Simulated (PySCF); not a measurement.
# C4H6O4S: a tour of settings

Which settings matter for C4H6O4S (`C=CC(=O)CS(=O)(=O)O`)?

Computed with PySCF 2.14.0, with density-fitted response routines of our own, on a single molecule in the gas phase. Atoms are numbered from 0 throughout.

### 1 The starting structure

15 atoms, charge 0, multiplicity 1; geometry from: GFN2-xTB.

Bonds of the start (Å): C0–C1 1.33, C1–C2 1.47, C2–O3 1.22, C2–C4 1.49, C4–S5 1.84, S5–O6 1.42, S5–O7 1.43, S5–O8 1.58, C0–H9 1.08, C0–H10 1.08, C1–H11 1.08, C4–H12 1.08, C4–H13 1.08, O8–H14 0.97.

### 2 NMR shieldings: OLYP/pcSseg-1

The job: settings as JSON, then the geometry in Å.

```
{"job": {"kind": "nmr", "xc": "OLYP", "basis": "pcSseg-1", "pop": true, "scf": {"aux": "def2-universal-jkfit"}}, "charge": 0, "multiplicity": 1}
C      2.449641    -0.056820     0.370474
C      1.567139    -0.706305    -0.379427
C      0.241995    -0.226502    -0.787783
O     -0.405920    -0.831994    -1.625706
C     -0.370397     0.950287    -0.100698
S     -1.771183     0.122515     0.748662
O     -2.440012     1.051549     1.590926
O     -1.259415    -1.084192     1.314711
O     -2.713005    -0.192379    -0.477412
H      2.281550     0.931263     0.764866
H      3.400963    -0.501751     0.609096
H      1.800330    -1.685665    -0.775837
H      0.245233     1.429717     0.646938
H     -0.817317     1.665561    -0.782408
H     -2.214015    -0.706261    -1.138313
```

Method: GIAO OLYP/pcSseg-1 NMR shielding, non-relativistic, gas phase.

On the command line:

```bash
OMP_NUM_THREADS=1 python probes_run.py task.json out
```

One launch serves the whole session: the jobs run in the order shown.

The log of the run:

```text
final grid: 133648 points
cycle   1  E = -854.3885091694  dE =  2.209e+00  |g| = 1.585e+00  |ddm| = 3.971e+00
cycle   2  E = -852.0540656893  dE =  2.334e+00  |g| = 3.766e+00  |ddm| = 5.182e+00
cycle   3  E = -854.7549810906  dE = -2.701e+00  |g| = 6.143e-01  |ddm| = 4.502e+00
cycle   4  E = -854.8218447646  dE = -6.686e-02  |g| = 3.180e-01  |ddm| = 7.444e-01
cycle   5  E = -854.8353574853  dE = -1.351e-02  |g| = 1.747e-01  |ddm| = 3.597e-01
cycle   6  E = -854.8418018160  dE = -6.444e-03  |g| = 4.645e-02  |ddm| = 1.762e-01
cycle   7  E = -854.8422540470  dE = -4.522e-04  |g| = 1.446e-02  |ddm| = 4.567e-02
cycle   8  E = -854.8422923048  dE = -3.826e-05  |g| = 4.683e-03  |ddm| = 1.224e-02
cycle   9  E = -854.8422969043  dE = -4.599e-06  |g| = 1.562e-03  |ddm| = 5.631e-03
cycle  10  E = -854.8422971928  dE = -2.884e-07  |g| = 1.058e-03  |ddm| = 1.954e-03
cycle  11  E = -854.8422974148  dE = -2.221e-07  |g| = 2.717e-04  |ddm| = 9.887e-04
cycle  12  E = -854.8422974282  dE = -1.336e-08  |g| = 9.485e-05  |ddm| = 2.812e-04
cycle  13  E = -854.8422974289  dE = -7.199e-10  |g| = 7.994e-05  |ddm| = 1.244e-04
cycle  14  E = -854.8422974301  dE = -1.226e-09  |g| = 2.357e-05  |ddm| = 7.037e-05
cycle  15  E = -854.8422974303  dE = -1.303e-10  |g| = 4.189e-06  |ddm| = 2.402e-05
converged SCF energy = -854.8422974303

GIAO shielding tensors (ppm)
atom      isotropic    diamagn.    paramagn.     s11        s22        s33       span
  0 C       48.749     256.214    -207.464    -63.440     42.347    167.341    230.781
  1 C       41.696     253.956    -212.260    -53.978     45.654    133.412    187.390
  2 C       -7.666     254.893    -262.559    -84.123    -40.077    101.202    185.325
  3 O     -253.289     403.774    -657.063   -775.841   -317.333    333.308   1109.149
  4 C      122.735     259.257    -136.522     94.228    113.599    160.378     66.149
  5 S      216.280    1053.294    -837.014     61.841    167.924    419.075    357.233
  6 O       94.255     396.793    -302.538     50.447     94.409    137.908     87.461
  7 O       77.343     404.918    -327.576     61.381     78.601     92.046     30.666
  8 O      134.621     394.683    -260.062     20.983    133.222    249.658    228.675
  9 H       25.301      33.636      -8.335     21.815     25.231     28.856      7.041
 10 H       25.149      28.330      -3.181     22.685     25.149     27.613      4.928
 11 H       25.014      31.587      -6.573     22.684     24.221     28.137      5.453
 12 H       27.060      35.293      -8.233     23.906     26.834     30.440      6.535
 13 H       28.107      32.090      -3.983     25.566     26.513     32.241      6.676
 14 H       23.063      33.795     -10.732     13.923     22.108     33.159     19.236
```

It took 43 s on 1 thread of Intel Xeon Platinum 8488C, shared host; peak memory 0.71 GiB.

The references, computed at this level on geometries of the same kind, shield at (ppm): 1H TMS 31.74, 13C TMS 183.3, 17O H2O 336.0. Their shielding less the atom's gives the shift. The references are single molecules in the gas phase, so shifts against H2O, NH3, PH3, H3PO4 or CFCl3 are not on the usual liquid scales and can be off by tens of ppm. Atoms listed in one row are averaged.

```
   atoms                                          environment  σ (ppm)  δ (ppm)
      C2                               ketone carbonyl carbon     -7.7    191.0
      C1                           α carbon of a C=C–C=O unit     41.7    141.6
      C0                           β carbon of a C=C–C=O unit     48.7    134.6
      C4                 sp3 CH2 bonded to S, α to a carbonyl    122.7     60.6
     H14                    hydrogen on an oxygen bonded to S    23.06     8.68
     H11            hydrogen on an α carbon of a C=C–C=O unit    25.01     6.73
     H10             hydrogen on a β carbon of a C=C–C=O unit    25.15     6.59
      H9             hydrogen on a β carbon of a C=C–C=O unit    25.30     6.44
H12, H13  hydrogen on an sp3 CH2 bonded to S, α to a carbonyl    27.58     4.16
      O3                                        ketone oxygen   -253.3    589.3
  O6, O7                                           S=O oxygen     85.8    250.2
      O8                                oxygen bonded to S, H    134.6    201.4
      S5                                      sulfonyl sulfur      216        –
```

Charges from the same density, by scheme (e):

```
 atoms  Mulliken    IAO  Hirshfeld  ESP fit
    C0      0.00  -0.24      -0.03    -0.24
    C1     -0.14  -0.16      -0.03    -0.24
    C2      0.17   0.35       0.14     0.68
    O3     -0.39  -0.40      -0.19    -0.52
    C4     -0.23  -0.52      -0.08    -0.63
    S5      1.08   2.13       0.52     1.09
O6, O7     -0.47  -0.83      -0.28    -0.47
    O8     -0.39  -0.71      -0.18    -0.52
```

Mayer bond orders: C0–C1 1.89, C1–C2 1.08, C2–O3 1.80, C2–C4 0.97, C4–S5 0.84, S5–O6 1.83, S5–O7 1.79, S5–O8 1.00.

### 3 Shielding tensors: PBE0/pcSseg-0

Settings changed since step 2:

```diff
@@ -1,2 +1,2 @@
-{"job": {"kind": "nmr", "xc": "OLYP", "basis": "pcSseg-1", "pop": true, "scf": {"aux": "def2-universal-jkfit"}}, "charge": 0, "multiplicity": 1}
+{"job": {"kind": "nmr", "xc": "PBE0", "basis": "pcSseg-0", "pop": true}, "charge": 0, "multiplicity": 1}
 C      2.449641    -0.056820     0.370474
```

Method: GIAO PBE0/pcSseg-0 NMR shielding, non-relativistic, gas phase.

The log of the run:

```text
coarse grid: 14032 points
cycle   1  E = -852.2780292008  dE =  2.663e+00  |g| = 1.414e+00  |ddm| = 4.748e+00
cycle   2  E = -851.2771929185  dE =  1.001e+00  |g| = 2.671e+00  |ddm| = 7.364e+00
cycle   3  E = -852.6718790593  dE = -1.395e+00  |g| = 3.835e-01  |ddm| = 5.345e+00
cycle   4  E = -852.7012322477  dE = -2.935e-02  |g| = 1.137e-01  |ddm| = 5.530e-01
cycle   5  E = -852.7029054377  dE = -1.673e-03  |g| = 5.362e-02  |ddm| = 1.706e-01
cycle   6  E = -852.7035261201  dE = -6.207e-04  |g| = 1.117e-02  |ddm| = 8.322e-02
cycle   7  E = -852.7035496068  dE = -2.349e-05  |g| = 4.224e-03  |ddm| = 1.654e-02
cycle   8  E = -852.7035530763  dE = -3.469e-06  |g| = 6.892e-04  |ddm| = 6.111e-03
final grid: 133648 points
cycle   9  E = -852.6436669009  dE = -3.726e-05  |g| = 6.786e-03  |ddm| = 3.268e-02
cycle  10  E = -852.6436449608  dE =  2.194e-05  |g| = 1.242e-02  |ddm| = 2.176e-02
cycle  11  E = -852.6436764329  dE = -3.147e-05  |g| = 1.728e-03  |ddm| = 1.551e-02
cycle  12  E = -852.6436770408  dE = -6.079e-07  |g| = 2.070e-04  |ddm| = 2.169e-03
cycle  13  E = -852.6436770488  dE = -8.064e-09  |g| = 1.325e-04  |ddm| = 5.415e-04
cycle  14  E = -852.6436770526  dE = -3.755e-09  |g| = 3.150e-05  |ddm| = 2.321e-04
cycle  15  E = -852.6436770528  dE = -1.924e-10  |g| = 1.317e-05  |ddm| = 7.063e-05
converged SCF energy = -852.6436770528

GIAO shielding tensors (ppm)
atom      isotropic    diamagn.    paramagn.     s11        s22        s33       span
  0 C       44.997     255.974    -210.977    -81.584     35.436    181.139    262.723
  1 C       42.387     257.469    -215.082    -64.200     43.212    148.149    212.349
  2 C      -20.308     251.022    -271.331   -111.300    -58.120    108.495    219.796
  3 O     -343.764     397.055    -740.819  -1001.329   -405.150    375.186   1376.515
  4 C      124.548     254.342    -129.794     88.178    112.279    173.186     85.008
  5 S      186.851    1041.162    -854.310     29.780    106.340    424.434    394.654
  6 O       92.581     399.415    -306.834     36.255     90.110    151.376    115.122
  7 O       76.018     404.980    -328.962     28.026     65.845    134.183    106.157
  8 O      147.906     408.916    -261.010     15.481    147.137    281.100    265.618
  9 H       26.414      30.270      -3.856     22.428     26.487     30.327      7.899
 10 H       26.130      26.844      -0.714     23.697     26.492     28.200      4.503
 11 H       26.211      28.234      -2.023     24.179     25.701     28.752      4.573
 12 H       27.980      31.232      -3.253     24.176     27.525     32.238      8.061
 13 H       28.697      30.942      -2.246     25.571     26.216     34.304      8.733
 14 H       26.516      29.233      -2.717     17.641     25.255     36.654     19.013
```

Run time: 11 s. Hardware: 1 thread of Intel Xeon Platinum 8488C, shared host; peak memory 0.6 GiB.

This run: δ C2 216.1, C1 153.4, C0 150.8, C4 71.3, H10 7.16, H11 7.08 ppm.

### 4 Nuclear shieldings: KT2/6-31G*

Settings changed since step 3:

```diff
@@ -1,2 +1,2 @@
-{"job": {"kind": "nmr", "xc": "PBE0", "basis": "pcSseg-0", "pop": true}, "charge": 0, "multiplicity": 1}
+{"job": {"kind": "nmr", "xc": "KT2", "basis": "6-31G*", "pop": false, "scf": {"aux": "def2-qzvpp-jkfit"}}, "charge": 0, "multiplicity": 1}
 C      2.449641    -0.056820     0.370474
```

With the program's defaults for keys left out, this is: GIAO KT2/6-31G* NMR shielding, non-relativistic, gas phase.

The log of the run:

```text
final grid: 133648 points
cycle   1  E = -864.6824013871  dE =  2.291e+00  |g| = 1.573e+00  |ddm| = 4.250e+00
cycle   2  E = -862.2673319878  dE =  2.415e+00  |g| = 3.724e+00  |ddm| = 5.759e+00
cycle   3  E = -865.0873101274  dE = -2.820e+00  |g| = 5.788e-01  |ddm| = 4.902e+00
cycle   4  E = -865.1468104863  dE = -5.950e-02  |g| = 3.185e-01  |ddm| = 8.260e-01
cycle   5  E = -865.1624154266  dE = -1.560e-02  |g| = 1.630e-01  |ddm| = 4.035e-01
cycle   6  E = -865.1683276585  dE = -5.912e-03  |g| = 4.595e-02  |ddm| = 1.968e-01
cycle   7  E = -865.1688180062  dE = -4.903e-04  |g| = 1.225e-02  |ddm| = 5.205e-02
cycle   8  E = -865.1688464940  dE = -2.849e-05  |g| = 4.075e-03  |ddm| = 1.261e-02
cycle   9  E = -865.1688501756  dE = -3.682e-06  |g| = 1.462e-03  |ddm| = 5.803e-03
cycle  10  E = -865.1688504600  dE = -2.844e-07  |g| = 9.171e-04  |ddm| = 2.094e-03
cycle  11  E = -865.1688506316  dE = -1.717e-07  |g| = 1.909e-04  |ddm| = 1.021e-03
cycle  12  E = -865.1688506392  dE = -7.542e-09  |g| = 5.898e-05  |ddm| = 2.310e-04
cycle  13  E = -865.1688506396  dE = -4.597e-10  |g| = 4.239e-05  |ddm| = 8.674e-05
cycle  14  E = -865.1688506400  dE = -3.465e-10  |g| = 1.533e-05  |ddm| = 4.525e-05
converged SCF energy = -865.1688506400

GIAO shielding tensors (ppm)
atom      isotropic    diamagn.    paramagn.     s11        s22        s33       span
  0 C       74.574     260.878    -186.304    -20.855     66.224    178.354    199.209
  1 C       70.553     254.644    -184.091     -9.656     71.983    149.332    158.988
  2 C       22.296     250.439    -228.142    -42.514     -6.546    115.949    158.464
  3 O     -167.963     400.380    -568.343   -612.799   -236.014    344.925    957.724
  4 C      139.576     266.779    -127.203    113.798    131.440    173.491     59.693
  5 S      271.828    1048.071    -776.243    121.790    228.142    465.553    343.764
  6 O      122.413     394.579    -272.166     82.933    119.513    164.794     81.861
  7 O      107.071     401.919    -294.847     87.858    108.121    125.236     37.377
  8 O      148.724     400.980    -252.256     39.493    147.171    259.509    220.016
  9 H       26.348      34.096      -7.748     23.538     26.054     29.451      5.912
 10 H       26.156      28.687      -2.531     24.275     25.942     28.250      3.975
 11 H       25.949      29.891      -3.942     24.212     25.154     28.480      4.267
 12 H       28.207      36.209      -8.002     24.819     28.138     31.666      6.847
 13 H       28.978      33.108      -4.129     26.327     27.711     32.898      6.570
 14 H       24.790      30.539      -5.749     15.934     24.125     34.310     18.376
```

Run time: 29 s. Hardware: 1 thread of Intel Xeon Platinum 8488C, shared host; peak memory 0.64 GiB.

This run: δ C2 172.3, C1 124.1, C0 120.1, C4 55.1, H14 7.59, H11 6.44 ppm.

(Continued in part 2 of 2.)
